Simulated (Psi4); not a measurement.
# GeH3O2F (SMILES [OH][GeH]([OH])[F]) at B3LYP/6-31G(d) (spherical functions)

What is the vertical singlet–triplet gap of GeH3O2F at B3LYP/6-31G* (spherical functions)? 

Program for the calculation: Psi4 1.11.

### Step 1. The system as given

GeH3O2F has 7 atoms, charge 0, and is taken as a singlet. As SMILES, `[OH][GeH]([OH])[F]`. Geometry: relaxed at PBE0-D4/def2-TZVP. This is one conformer, not always the lowest.

Bond lengths: O1–Ge2 1.758 Å, Ge2–O3 1.748 Å, Ge2–F4 1.736 Å, O1–H5 0.961 Å, Ge2–H6 1.522 Å, O3–H7 0.961 Å. Angles: O1–Ge2–O3 108.4°, O1–Ge2–F4 104.7°, O3–Ge2–F4 110.1°, O1–Ge2–H6 116.0°, O3–Ge2–H6 108.9°, F4–Ge2–H6 108.5°, Ge2–O1–H5 112.4°, Ge2–O3–H7 112.8°.

### Step 2. The energy at B3LYP/6-31G(d) (spherical functions)

calc.py

```python
import psi4

psi4.set_memory(2200000000)
psi4.set_num_threads(1)
psi4.set_output_file('psi4.out', False)

m = psi4.geometry("""
0 1
O     -0.66688435     2.15485470    -1.62384166
Ge    -0.20314556    -0.05064466     0.81711758
O      2.86898220    -1.23966034     0.58127976
F     -2.38162183    -2.42735321     0.21391700
H     -2.28505683     1.96871668    -2.42621937
H     -0.62625524     0.91802895     3.49126902
H      3.40982182    -1.45263247    -1.13969383
units bohr
symmetry c1
""")

psi4.set_options({
    'basis': '6-31G*',
    'puream': True,
    'e_convergence': 1e-09,
    'd_convergence': 1e-08,
    'scf_type': 'pk',
    'dft_radial_points': 99,
    'dft_spherical_points': 590,
})

result, w = psi4.energy('b3lyp', return_wfn=True)
psi4.oeprop(w, 'QUADRUPOLE', 'MAYER_INDICES', 'MULLIKEN_CHARGES')
print('E =', round(result, 9))
for k, v in sorted(psi4.core.scalar_variables().items()):
    print(f'{k:45s} {v:18.10f}')
```

Launch:

```bash
$ python calc.py
```

psi4.out:

```text
[...]
  Running in c1 symmetry.
[...]
  Nuclear repulsion =  327.327915151877448
[...]
  Multiplicity = 1
[...]
  Nalpha       = 30
  Nbeta        = 30
[...]
    Number of basis functions: 80
[...]
   @RKS iter   1: -2327.53938878428607   -2.17156e+00   3.44284e-02 ADIIS/DIIS
[...]
   @RKS iter  12: -2328.91466598725356   -2.27374e-12   2.35906e-09 DIIS
[...]
  @RKS Final Energy: -2328.91466598725356
   => Energetics <=
    Nuclear Repulsion Energy =            327.3279151518774484
    One-Electron Energy =               -3894.7975839046721376
    Two-Electron Energy =                1325.5214297767201970
    DFT Exchange-Correlation Energy =     -86.9664270111790216
    Empirical Dispersion Energy =           0.0000000000000000
    VV10 Nonlocal Energy =                  0.0000000000000000
    Total Energy =                      -2328.9146659872535565
[...]
 Multipole Moments:
 ------------------------------------------------------------------------------------
     Multipole            Electronic (a.u.)      Nuclear  (a.u.)        Total (a.u.)
 ------------------------------------------------------------------------------------
 L = 1.  Multiply by 2.5417464519 to convert [e a0] to [Debye]
 Dipole X            :         -1.9137179            1.6887256           -0.2249923
 Dipole Y            :         -0.8322848            1.1295519            0.2972672
 Dipole Z            :          2.4264657           -2.7204787           -0.2940130
 Magnitude           :                                                    0.4747978
 L = 2.  Multiply by 1.3450342976 to convert [e a0^2] to [Debye ang]
 Quadrupole XX       :       -162.0241015          137.4569324          -24.5671691
 Quadrupole XY       :         -2.5015802            0.0070516           -2.4945286
[...]
  Mulliken Charges: (a.u.)
   Center  Symbol    Alpha    Beta     Spin     Total
       1     O     4.33764  4.33764  0.00000 -0.67527
       2    GE    15.58639 15.58639  0.00000  0.82723
       3     O     4.32996  4.32996  0.00000 -0.65993
       4     F     4.70104  4.70104  0.00000 -0.40208
       5     H     0.28484  0.28484  0.00000  0.43033
       6     H     0.47825  0.47825  0.00000  0.04349
       7     H     0.28188  0.28188  0.00000  0.43623
   Total alpha = 30.00000, Total beta = 30.00000, Total charge =  0.00000
  Mayer Bond Indices:
[...]
```

On the terminal:

```text
E = -2328.914665987
CURRENT ENERGY                                  -2328.9146659873
CURRENT REFERENCE ENERGY                        -2328.9146659873
DD SOLVATION ENERGY                                 0.0000000000
DFT FUNCTIONAL TOTAL ENERGY                     -2328.9146659873
DFT TOTAL ENERGY                                -2328.9146659873
DFT VV10 ENERGY                                     0.0000000000
DFT XC ENERGY                                     -86.9664270112
GRID ELECTRONS ALPHA                               30.0000001166
GRID ELECTRONS BETA                                30.0000001166
GRID ELECTRONS TOTAL                               60.0000002332
NUCLEAR REPULSION ENERGY                          327.3279151519
ONE-ELECTRON ENERGY                             -3894.7975839047
PCM POLARIZATION ENERGY                             0.0000000000
PE ENERGY                                           0.0000000000
SCF ITERATION ENERGY                            -2328.9146659873
SCF ITERATIONS                                     12.0000000000
SCF TOTAL ENERGY                                -2328.9146659873
TWO-ELECTRON ENERGY                              1325.5214297767
XC GRID RADIAL POINTS                              99.0000000000
XC GRID SPHERICAL POINTS                          590.0000000000
XC GRID TOTAL POINTS                           391450.0000000000
```

Run time: 9.6 s. Hardware: 1 thread of AMD EPYC 9R45 (Zen 5), shared host; peak memory 1 GiB.

### Step 3. The triplet: energy and gradient at UB3LYP/6-31G(d) (spherical functions)

fgeh3o2.in

```
memory 2200 MB

molecule {
  0 3
  O     -0.352900     1.140300    -0.859300
  Ge    -0.107500    -0.026800     0.432400
  O      1.518200    -0.656000     0.307600
  F     -1.260300    -1.284500     0.113200
  H     -1.209200     1.041800    -1.283900
  H     -0.331400     0.485800     1.847500
  H      1.804400    -0.768700    -0.603100
  symmetry c1
  no_reorient
  no_com
}

set {
  basis                6-31G*
  reference            uks
  puream               true
  e_convergence        1e-09
  d_convergence        1e-08
  scf_type             pk
  dft_radial_points    99
  dft_spherical_points 590
  maxiter              100
}

energy_value, wavefunction = gradient('b3lyp', return_wfn=True)
oeprop(wavefunction, 'MAYER_INDICES', 'LOWDIN_CHARGES', 'MULLIKEN_CHARGES')
print_variables()
```

Launch:

```bash
$ psi4 fgeh3o2.in fgeh3o2.out -n 1
```

fgeh3o2.out, cut to the lines that bear on the results:

```text
[...]
  Running in c1 symmetry.
[...]
  Nuclear repulsion =  327.327915065786726
[...]
  Multiplicity = 3
[...]
  Nalpha       = 31
  Nbeta        = 29
[...]
    Number of basis functions: 80
[...]
   @UKS iter   1: -2327.19469018710242   -1.82686e+00   3.47237e-02 DIIS/ADIIS
[...]
   @UKS iter  24: -2328.65072433752857   -5.91172e-12   6.19045e-09 DIIS
[...]
   @S^2 Observed:                2.008698391E+00
[...]
  @UKS Final Energy: -2328.65072433752857
   => Energetics <=
    Nuclear Repulsion Energy =            327.3279150657867262
    One-Electron Energy =               -3893.7591575383621603
    Two-Electron Energy =                1324.6882003741034168
    DFT Exchange-Correlation Energy =     -86.9076822390566264
    Empirical Dispersion Energy =           0.0000000000000000
    VV10 Nonlocal Energy =                  0.0000000000000000
    Total Energy =                      -2328.6507243375285725
  UHF NO Occupations:
  HONO-2 :   29  A 1.9972543
  HONO-1 :   30  A 1.0000000
[...]
 Multipole Moments:
[...]
  -Total Gradient:
     Atom            X                  Y                   Z
    ------   -----------------  -----------------  -----------------
       1       -0.037848277827    -0.081174180986     0.041694416996
       2        0.016094730876     0.037490922289    -0.022309730716
       3       -0.050384032482     0.022711663823    -0.022481326913
       4        0.015940926394     0.020996029799    -0.005561160361
       5        0.055017783623     0.006332568345     0.034450384603
       6        0.003812186731    -0.007730047839    -0.042807657768
       7       -0.002668108149     0.001418235948     0.017021721258
[...]
  Mulliken Charges: (a.u.)
   Center  Symbol    Alpha    Beta     Spin     Total
       1     O     4.45923  3.79362  0.66560 -0.25285
       2    GE    16.06865 15.53220  0.53645  0.39915
       3     O     4.40131  4.14566  0.25565 -0.54697
       4     F     4.71126  4.66293  0.04833 -0.37419
       5     H     0.44079  0.25186  0.18892  0.30735
       6     H     0.60914  0.33569  0.27345  0.05517
       7     H     0.30962  0.27803  0.03159  0.41235
   Total alpha = 31.00000, Total beta = 29.00000, Total charge = -0.00000
  Lowdin Charges: (a.u.)
[...]
```

Run time: 30 s. Hardware: 1 thread of AMD EPYC 9R45 (Zen 5), shared host; peak memory 1 GiB.

### Step 4. Summary of results

At B3LYP/6-31G* (spherical functions):

| quantity | value |
| --- | --- |
| singlet: total energy | -2328.91467 Eh |
| singlet: dipole moment | 1.21 D |
| singlet: HOMO energy | -8.77 eV |
| singlet: LUMO energy | 0.09 eV |
| singlet: HOMO–LUMO gap | 8.86 eV |
| triplet: total energy | -2328.65072 Eh |
| triplet: dipole moment | 1.42 D |
| triplet: HOMO energy (highest over α and β) | -2.07 eV |
| triplet: ⟨S²⟩ | 2.009 |
| triplet: largest force on an atom | 5.080 eV/Å |
| vertical energy of the triplet above the singlet | 7.182 eV |

In words: At this shape the triplet lies 7.18 eV (166 kcal/mol) above the singlet. Mulliken charges (singlet) run from -0.68 on O1 to +0.83 on Ge2. Mulliken charges (triplet) run from -0.55 on O3 to +0.41 on H7.
